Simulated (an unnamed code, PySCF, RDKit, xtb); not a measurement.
**MoH3ClO4: which of the isomers drawn lies lowest?**

Which of a sample of isomers of MoH3ClO4 is the most stable in the gas at 298.15 K, and what are its properties? The sample is small against all isomers, and the most stable one of this formula need not be in it. One structure proposed beforehand is put among the starts (marked given), to see whether the search confirms or beats it.

The funnel: GFN2-xTB relaxations, single points with a density functional, relaxations at PBE0-D4/def2-SVP, harmonic vibrations (at GFN2-xTB), and a last energy at a higher level. All values are calculated.

3 further runs of the same task are left out: 3 set aside as unsound or not needed.

### 1 Possible bonding patterns

Isomers were drawn by moving bonds and hydrogen atoms under normal valences; this is a sample, not all of them. O–O, O–halogen and N–halogen bonds and N–N–N chains are not drawn. That gives 1 candidate.

| label | SMILES | spin |
| --- | --- | --- |
| c390 | [O]=[Mo]([OH])([OH])([OH])[Cl] | singlet |

Candidates are built by distance geometry, with a force field where one applies, in up to four conformers (letters a to d). 6 more come from a given structure, shaken or with two atoms exchanged.

### 2 Cheap relaxation of all starts

All 10 starts are relaxed the same way. One of them, c307 (given structure with two atoms exchanged), in full:

File start.xyz:

```xyz
9
c307
Cl     1.942100    -0.099800     0.045200
Mo    -0.083000     0.208300    -0.624400
O      0.587000    -0.975900     1.159200
O     -0.585900     2.732700    -1.418900
O     -0.807300    -1.978900    -0.611200
O     -0.646100     1.182000     1.162800
H      2.829200    -0.304400    -0.421900
H     -1.708100    -2.099000    -1.095900
H     -1.439400     1.288600     1.788000
```

Run with:

```sh
$ xtb start.xyz --gfn 2 --opt
```

The program printed (excerpt; [...] marks lines left out):

```text
* xtb version 6.7.1
[...]
          :  # basis functions                  39          :
[...]
          :  # electrons                        40          :
[...]
          :  Hamiltonian                  GFN2-xTB          :
[...]
          :  net charge                          0          :
          :  unpaired electrons                  0          :
[...]
   *** convergence criteria satisfied after 39 iterations ***
[...]
   *** GEOMETRY OPTIMIZATION CONVERGED AFTER 53 ITERATIONS ***
[...]
   *** convergence criteria satisfied after 3 iterations ***
[...]
         ::                     SUMMARY                     ::
         :::::::::::::::::::::::::::::::::::::::::::::::::::::
         :: total energy             -24.508113643141 Eh    ::
         :: gradient norm              0.000317067212 Eh/a0 ::
         :: HOMO-LUMO gap              5.019624536466 eV    ::
         ::.................................................::
         :: SCC energy               -24.617932823535 Eh    ::
         :: -> isotropic ES            0.212850517719 Eh    ::
         :: -> anisotropic ES         -0.038495727705 Eh    ::
         :: -> anisotropic XC         -0.044057898674 Eh    ::
         :: -> dispersion             -0.006989234623 Eh    ::
         :: repulsion energy           0.109819180394 Eh    ::
         :: add. restraining           0.000000000000 Eh    ::
         :: total charge              -0.000000000000 e     ::
         :::::::::::::::::::::::::::::::::::::::::::::::::::::
[...]
        20        2.0000           -0.4145353             -11.2801 (HOMO)
        21                         -0.2300675              -6.2605 (LUMO)
[...]
     #   Z          covCN         q      C6AA      α(0)
     1  17          1.222    -0.218   106.068    15.756
     2  42          3.595     1.237   329.217    43.647
     3   8          0.804    -0.560    25.195     6.728
     4   8          0.804    -0.561    25.219     6.732
     5   8          1.609    -0.502    22.951     6.466
     6   8          1.609    -0.502    22.959     6.467
     7   1          0.844     0.390     0.500     1.108
     8   1          0.806     0.361     0.562     1.178
     9   1          0.806     0.356     0.575     1.191
[...]
     #   Z sym  total        # sym  WBO       # sym  WBO       # sym  WBO
 ---------------------------------------------------------------------------
     1  17      1.111 --     7      0.820     2      0.241
     2  42      6.785 --     3      1.995     4      1.994     6      1.230
                             5      1.225     1      0.241
     3   8      2.279 --     2      1.995     4      0.116
     4   8      2.278 --     2      1.994     3      0.116
     5   8      2.270 --     2      1.225     8      0.820
     6   8      2.267 --     2      1.230     9      0.829
     7   1      0.847 --     1      0.820
     8   1      0.869 --     5      0.820
     9   1      0.871 --     6      0.829
 ---------------------------------------------------------------------------
[...]
molecular dipole:
                 x           y           z       tot (Debye)
 q only:       -0.159      -1.674      -1.314
   full:       -2.010      -1.366      -0.618       6.373
molecular quadrupole (traceless):
[...]
          | TOTAL ENERGY              -24.508113643141 Eh   |
          | GRADIENT NORM               0.000317067212 Eh/α |
          | HOMO-LUMO GAP               5.019624536466 eV   |
           -------------------------------------------------
[...]
```

### 3 The minima found

10 of the 10 relaxations converged; 5 ended on a minimum already found. 5 distinct structures remain:

| label | start | SMILES after | spin | energy (kcal/mol) | note |
| --- | --- | --- | --- | --- | --- |
| c390c | drawn | [O]=[Mo]([OH])([OH])([OH])[Cl] | singlet | 0.0 |  |
| c390a | given | [O]=[Mo]([OH])([OH])([OH])[Cl] | singlet | 18.6 |  |
| c307 | altered | [ClH].[O][Mo]([O])([OH])[OH] ‡ | singlet | 23.4 | loosely bound |
| c904 | altered | [OH][O][Mo]([OH])([OH])[Cl] ‡ | singlet | 58.2 |  |
| c890 | altered | [Cl].[O][Mo]([OH])([OH])[OH] ‡ | triplet | 72.9 | loosely bound |

‡ marks the bonded skeleton alone, with all bonds drawn single: no Lewis structure was assigned that passes a check against the bond lengths.

GFN2-xTB has no spin polarisation, so it can't rank spin states and is rough for open shells.

### 4 Second filter: single points

A choice of the minima (the low ones first, few conformers of a pattern, up to a cap) and the lowest that fell apart get a single point at r2SCAN-D4/def2-SVP on the tight-binding geometry, and one at HF/STO-3G for comparison. The lowest singlets are also tried as triplets at the same geometry (label ending in t). The first, c390a:

File input.yaml:

```yaml
crystal:
  periodic: [false, false, false]
  atoms:
    - {symbol: Cl, position_ang: [-0.393522, 1.562908, -1.589163]}
    - {symbol: Mo, position_ang: [-0.000155, 0.020844, -0.025669]}
    - {symbol: O, position_ang: [0.297177, -1.105761, 1.123558]}
    - {symbol: O, position_ang: [1.748553, 0.253368, -0.458904]}
    - {symbol: O, position_ang: [-1.017105, -1.070915, -1.054446]}
    - {symbol: O, position_ang: [-0.796782, 1.189053, 1.109412]}
    - {symbol: H, position_ang: [2.582533, -0.125150, -0.153819]}
    - {symbol: H, position_ang: [-1.322637, -1.985617, -1.018463]}
    - {symbol: H, position_ang: [-1.009562, 1.214871, 2.050395]}
basis:
  gaussian: {orbitals: def2-SVP}
hamiltonian: {xc: r2scan, dispersion: d4}
scf: {lower_state_search: "off"}
output: {orbitals: {seedname: orbitals}}
```

Run with:

```sh
$ dft run input.yaml --threads 2 --pin off --max-ram 5220MiB --events-out events.jsonl --progress --plain --runs-dir runs
```

The program printed (excerpt; [...] marks lines left out):

```text
Warning: RAYON_NUM_THREADS=2 ignored (pool sized by the plan → 2); use --threads N
Functional definition: r2SCAN
  name "r2SCAN"
[...]
1244 factors; their error is unknown
[...]
mean field -22605.58771033 eV, -830.7400257369 hartree, gradient 8.3e-6 eV, S^2 0.000000; 0 other end points of the search recorded, 0 dependent functions left out
reference -22605.58773710 eV, -830.7400267209 hartree; 33, 33 occupied and 87, 87 virtual orbitals, 1244 factors
Total energy: -22605.65042429 eV, -830.7423304323 hartree
Checks for a lower state left out: stability, starts, cluster_reference, orbital_swaps, neighbouring_geometries, increment
```

It took 3.9 s on 2 threads of Arm Neoverse V2, shared host; peak memory 0.15 GiB.

Relative energies in kcal/mol, each column from its lowest structure that stays in one piece:

| label | SMILES | spin | GFN2-xTB | HF/STO-3G | r2SCAN-D4/def2-SVP |
| --- | --- | --- | --- | --- | --- |
| c390c | [O]=[Mo]([OH])([OH])([OH])[Cl] | singlet | 0.0 | 0.0 | 0.0 |
| c390a | [O]=[Mo]([OH])([OH])([OH])[Cl] | singlet | 18.6 | 7.7 | 2.3 |
| c307 | [ClH].[O][Mo]([O])([OH])[OH] ‡ | singlet | 23.4 | 37.3 | 8.6 |
| c390ct | [O]=[Mo]([OH])([OH])([OH])[Cl] | triplet | – | – | 87.0 |
| c904 | [OH][O][Mo]([OH])([OH])[Cl] ‡ | singlet | 58.2 | 58.3 | 113.7 |
| c307t | [ClH].[O][Mo]([O])([OH])[OH] ‡ | triplet | – | – | 127.9 |

‡ marks the bonded skeleton alone, with all bonds drawn single: no Lewis structure was assigned that passes a check against the bond lengths.

### 5 Third filter: density-functional geometries

3 candidates are relaxed at PBE0-D4/def2-SVP (chosen among the lowest in one piece). The first, c390a:

input.yaml: that of step 4 with these lines changed.

```diff
@@ -13,5 +13,10 @@
 basis:
-  gaussian: {orbitals: def2-SVP}
-hamiltonian: {xc: r2scan, dispersion: d4}
-scf: {lower_state_search: "off"}
-output: {orbitals: {seedname: orbitals}}
+  gaussian:
+    orbitals: def2-SVP
+relax:
+  f_tol: 0.006
+scf:
+  lower_state_search: off
+hamiltonian:
+  xc: pbe0
+  dispersion: d4
```

Run with:

```sh
$ dft run input.yaml --threads 2 --pin off --max-ram 5220MiB --events-out events.jsonl --progress --plain --runs-dir runs
```

The program printed (excerpt; [...] marks lines left out):

```text
Warning: RAYON_NUM_THREADS=2 ignored (pool sized by the plan → 2); use --threads N
[...]
Functional definition: PBE0
  name "PBE0"
[...]
1266 factors; integrals over basis functions are off by at most 2.1e-4 eV
[...]
mean field -22595.49379518 eV, -830.3690811972 hartree, gradient 5.8e-6 eV, S^2 0.000000; 0 other end points of the search recorded, 0 dependent functions left out
[...]
reference -22595.49385069 eV, -830.3690832371 hartree; 33, 33 occupied and 87, 87 virtual orbitals, 1266 factors
relax step   1: F+E_penalty+E_count = -22595.71805070 eV  Δ(F+E_penalty+E_count) = +0.000e0 eV  max|allowed force component| = 2.443e0 eV/Å  Δτ_max = 0.0000 Å  (18 SCF iters, accepted)
[...]
relax step   7: F+E_penalty+E_count = -22596.32458157 eV  Δ(F+E_penalty+E_count) = -8.309e-5 eV  max|allowed force component| = 2.046e-2 eV/Å  Δτ_max = 0.0039 Å  (18 SCF iters, accepted)
[...]
Atom 0 at    -0.429278     1.715510    -1.750545 Å, force    -0.000079    -0.000011    -0.000006 eV/Å
Atom 1 at    -0.012230     0.081304    -0.089765 Å, force    -0.000038     0.000323    -0.000375 eV/Å
Atom 2 at     0.284682    -1.080119     1.090693 Å, force    -0.000087     0.000046    -0.000047 eV/Å
Atom 3 at     1.793998     0.291743    -0.497572 Å, force     0.000604     0.000029    -0.000007 eV/Å
Atom 4 at    -1.061176    -1.066771    -1.116632 Å, force    -0.000360    -0.000424    -0.000401 eV/Å
Atom 5 at    -0.829511     1.252638     1.107280 Å, force    -0.000170     0.000439     0.000475 eV/Å
Atom 6 at     2.428359    -0.245639    -0.003228 Å, force     0.000341    -0.000077     0.000052 eV/Å
Atom 7 at    -1.190013    -1.967269    -0.787896 Å, force    -0.000121    -0.000386    -0.000031 eV/Å
Atom 8 at    -0.896329     0.972205     2.030566 Å, force    -0.000090     0.000059     0.000341 eV/Å
Dipole moment:     0.182479    -0.715713     0.727325 e Å
Checks for a lower state left out: stability, starts, cluster_reference, orbital_swaps, neighbouring_geometries, increment
```

Wall time 23 s (2 threads of Arm Neoverse V2, shared host); peak memory 0.26 GiB.

Energy change by step (eV): 0.0000, -0.4445, -0.5058, -0.5441, -0.6057, -0.6064, -0.6065, -0.6065.

After the run. Bond lengths: Cl1–Mo2 2.367 Å, Mo2–O3 1.682 Å, Mo2–O4 1.864 Å, Mo2–O5 1.864 Å, Mo2–O6 1.864 Å, O4–H7 0.967 Å, O5–H8 0.967 Å, O6–H9 0.967 Å. Some angles: Cl1–Mo2–O3 180.0°, Cl1–Mo2–O4 86.5°, Cl1–Mo2–O5 86.5°, Cl1–Mo2–O6 86.5°, O3–Mo2–O4 93.5°, O3–Mo2–O5 93.5°, O3–Mo2–O6 93.5°, O4–Mo2–O5 119.6°, O4–Mo2–O6 119.6°, O5–Mo2–O6 119.6°.

### 6 The relaxed candidates

| label | spin | r2SCAN-D4/def2-SVP (kcal/mol) | PBE0-D4/def2-SVP, relaxed (kcal/mol) | time | note |
| --- | --- | --- | --- | --- | --- |
| c390c | singlet | 0.0 | 0.0 | 52 s |  |
| c307 | singlet | 8.6 | 3.0 | 2.1 min | fell apart ([ClH].[O][Mo]([O])([OH])[OH] ‡) |
| c390a | singlet | 2.3 | 11.6 | 23 s |  |

‡ marks the bonded skeleton alone, with all bonds drawn single: no Lewis structure was assigned that passes a check against the bond lengths.

c390c: Bond lengths: Cl1–Mo2 2.443 Å, Mo2–O3 1.650 Å, Mo2–O4 1.861 Å, Mo2–O5 1.852 Å, Mo2–O6 1.861 Å, O4–H7 0.967 Å, O5–H8 0.966 Å, O6–H9 0.967 Å. Some angles: Cl1–Mo2–O3 111.9°, Cl1–Mo2–O4 77.8°, Cl1–Mo2–O5 140.1°, Cl1–Mo2–O6 77.8°, O3–Mo2–O4 101.4°, O3–Mo2–O5 108.0°, O3–Mo2–O6 101.4°, O4–Mo2–O5 94.6°, O4–Mo2–O6 151.4°, O5–Mo2–O6 94.6°.

c307: Bond lengths: Mo2–O3 1.690 Å, Mo2–O4 1.670 Å, Mo2–O5 1.849 Å, Mo2–O6 1.859 Å, Cl1–H7 1.307 Å, O5–H8 0.977 Å, O6–H9 0.965 Å. Angles: O3–Mo2–O4 109.9°, O3–Mo2–O5 107.5°, O3–Mo2–O6 109.2°, O4–Mo2–O5 109.5°, O4–Mo2–O6 110.2°, O5–Mo2–O6 110.6°, Mo2–O5–H8 118.8°, Mo2–O6–H9 126.8°.

c390a: Bond lengths: Cl1–Mo2 2.367 Å, Mo2–O3 1.682 Å, Mo2–O4 1.864 Å, Mo2–O5 1.864 Å, Mo2–O6 1.864 Å, O4–H7 0.967 Å, O5–H8 0.967 Å, O6–H9 0.967 Å. Some angles: Cl1–Mo2–O3 180.0°, Cl1–Mo2–O4 86.5°, Cl1–Mo2–O5 86.5°, Cl1–Mo2–O6 86.5°, O3–Mo2–O4 93.5°, O3–Mo2–O5 93.5°, O3–Mo2–O6 93.5°, O4–Mo2–O5 119.6°, O4–Mo2–O6 119.6°, O5–Mo2–O6 119.6°.

### 7 Vibrations and thermal terms

The lowest few in one piece go on as finalists (c307 drops out). In this search the thermal terms come from GFN2-xTB at its own nearest minimum. The first, c390a:

File start.xyz:

```xyz
9
c390a
Cl    -0.429278     1.715510    -1.750545
Mo    -0.012230     0.081304    -0.089765
O      0.284682    -1.080119     1.090693
O      1.793998     0.291743    -0.497572
O     -1.061176    -1.066771    -1.116632
O     -0.829511     1.252638     1.107280
H      2.428359    -0.245639    -0.003228
H     -1.190013    -1.967269    -0.787896
H     -0.896329     0.972205     2.030566
```

Run with:

```sh
$ xtb start.xyz --gfn 2 --ohess tight
```

The program printed (excerpt; [...] marks lines left out):

```text
* xtb version 6.7.1
[...]
          :  # basis functions                  39          :
[...]
          :  # electrons                        40          :
[...]
          :  Hamiltonian                  GFN2-xTB          :
[...]
          :  net charge                          0          :
          :  unpaired electrons                  0          :
[...]
   *** convergence criteria satisfied after 16 iterations ***
[...]
   *** GEOMETRY OPTIMIZATION CONVERGED AFTER 13 ITERATIONS ***
[...]
   *** convergence criteria satisfied after 3 iterations ***
[...]
         ::                     SUMMARY                     ::
         :::::::::::::::::::::::::::::::::::::::::::::::::::::
         :: total energy             -24.515741298910 Eh    ::
         :: gradient norm              0.000230872706 Eh/a0 ::
         :: HOMO-LUMO gap              4.019458441075 eV    ::
         ::.................................................::
         :: SCC energy               -24.611347260224 Eh    ::
         :: -> isotropic ES            0.183043938052 Eh    ::
         :: -> anisotropic ES         -0.002266752779 Eh    ::
         :: -> anisotropic XC         -0.000376282926 Eh    ::
         :: -> dispersion             -0.007343383078 Eh    ::
         :: repulsion energy           0.095605961314 Eh    ::
         :: add. restraining           0.000000000000 Eh    ::
         :: total charge               0.000000000000 e     ::
         :::::::::::::::::::::::::::::::::::::::::::::::::::::
[...]
        20        2.0000           -0.4188020             -11.3962 (HOMO)
        21                         -0.2710901              -7.3767 (LUMO)
[...]
molecular dipole:
                 x           y           z       tot (Debye)
 q only:        0.175      -0.682       0.692
   full:        0.182      -0.709       0.720       2.609
molecular quadrupole (traceless):
[...]
          | TOTAL ENERGY              -24.515741299061 Eh   |
          | TOTAL ENTHALPY            -24.465173662570 Eh   |
          | TOTAL FREE ENERGY         -24.509399889853 Eh   |
          | GRADIENT NORM               0.000230502989 Eh/α |
[...]
```

### 8 Zero-point energy and free-energy terms

As xtb prints them, at 298.15 K, with its own treatment of low modes:

| label | SMILES | spin | lowest mode (cm⁻¹) | zero-point (kcal/mol) | G − E (kcal/mol) |
| --- | --- | --- | --- | --- | --- |
| c390c | [O]=[Mo]([OH])([OH])([OH])[Cl] | singlet | 82 | 25.3 | 3.9 |
| c390a | [O]=[Mo]([OH])([OH])([OH])[Cl] | singlet | 79 | 25.1 | 4.0 |

### 9 The final energy

Each finalist gets a single point at CCSD(T)/def2-SVP + MP2/def2-TZVPP - MP2/def2-SVP.

c390c, CCSD(T)/def2-SVP:

File input.yaml:

```yaml
crystal:
  periodic: [false, false, false]
  atoms:
    - symbol: Cl
      position_ang: [-2.656014, 2.641850, 0.971190]
    - symbol: Mo
      position_ang: [-1.431005, 0.888802, -0.209507]
    - symbol: O
      position_ang: [-2.422218, -0.342922, -0.681643]
    - symbol: O
      position_ang: [-1.727277, 2.137563, -1.557344]
    - symbol: O
      position_ang: [0.290320, 0.483175, -0.760045]
    - symbol: O
      position_ang: [-1.123536, 0.451256, 1.573188]
    - symbol: H
      position_ang: [-2.129611, 3.000150, -1.386546]
    - symbol: H
      position_ang: [0.556662, -0.312637, -1.237721]
    - symbol: H
      position_ang: [-1.417822, 1.012260, 2.303781]
basis:
  gaussian: {orbitals: def2-SVP}
correlation: {method: ccsd_t, frozen_orbitals: {Mo: 0, H: 0, O: 1, Cl: 5}}
```

Run with:

```sh
$ dft run input.yaml --threads 2 --pin off --max-ram 5220MiB --events-out events.jsonl --progress --plain --runs-dir runs
```

The program printed (excerpt; [...] marks lines left out):

```text
Warning: RAYON_NUM_THREADS=2 ignored (pool sized by the plan → 2); use --threads N
Functional definition: HF
  name "HF"
[...]
1162 factors; integrals over basis functions are off by at most 8.7e-4 eV
[...]
mean field -22528.07565511 eV, -827.8915102473 hartree, gradient 2.2e-6 eV, S^2 0.000000; 0 other end points of the search recorded, 0 dependent functions left out
9 core orbitals not correlated: weight in the atoms' cores, before any rotation towards them, 1.000 or more for the frozen orbitals, at most 0.000 for the correlated occupied ones
reference -22528.07565511 eV, -827.8915102473 hartree; 24, 24 occupied and 87, 87 virtual orbitals, 1162 factors
second order -36.98858218 eV of doubles, -0.00000000 eV of singles
cycle   1  -33.05349008 eV  change     3.9e0 eV  update   3.3e-1
[...]
cycle  14  -35.46063344 eV  change    4.4e-5 eV  update   1.3e-5
perturbative correction -1.69266342 eV, -0.0622042332 hartree
Total energy: -22565.22895197 eV, -829.2568687234 hartree
```

It took 41 s on 2 threads of Arm Neoverse V2, shared host; peak memory 0.82 GiB.

### 10 c390c at MP2/def2-TZVPP

input.yaml: that of step 9 with these lines changed.

```diff
@@ -1 +1,4 @@
+basis:
+  gaussian:
+    orbitals: def2-TZVPP
 crystal:
@@ -21,4 +24,4 @@
       position_ang: [-1.417822, 1.012260, 2.303781]
-basis:
-  gaussian: {orbitals: def2-SVP}
-correlation: {method: ccsd_t, frozen_orbitals: {Mo: 0, H: 0, O: 1, Cl: 5}}
+correlation:
+  method: mp2
+  frozen_orbitals: {Mo: 0, H: 0, O: 1, Cl: 5}
```

Run with:

```sh
$ dft run input.yaml --threads 2 --pin off --max-ram 5220MiB --events-out events.jsonl --progress --plain --runs-dir runs
```

The program printed:

```text
Warning: RAYON_NUM_THREADS=2 ignored (pool sized by the plan → 2); use --threads N
[... 2 set-up lines as earlier in the session ...]
  exchange = exact_x
  correlation = 0
1699 factors; integrals over basis functions are off by at most 1.3e-3 eV
mean field evaluation 1: about -22529.4623 eV, gradient 9.0e1 eV
mean field evaluation 2: about -22529.8604 eV, gradient 9.1e1 eV
mean field evaluation 4: about -22543.2978 eV, gradient 1.8e1 eV
mean field evaluation 8: about -22543.8924 eV, gradient 1.8e0 eV
mean field evaluation 16: about -22543.9034 eV, gradient 2.0e-6 eV
mean field -22543.90337137 eV, -828.4731680912 hartree, gradient 2.1e-6 eV, S^2 0.000000; 1 other end points of the search recorded, 0 dependent functions left out
9 core orbitals not correlated: weight in the atoms' cores, before any rotation towards them, 1.000 or more for the frozen orbitals, at most 0.000 for the correlated occupied ones
reference -22543.90337137 eV, -828.4731680912 hartree; 24, 24 occupied and 231, 231 virtual orbitals, 1699 factors
second order -48.54177980 eV of doubles, -0.00000000 eV of singles
Total energy: -22592.44515117 eV, -830.2570455962 hartree
```

Run time: 10 s. Hardware: 2 threads of Arm Neoverse V2, shared host; peak memory 0.75 GiB.

(Continued in part 2 of 2.)
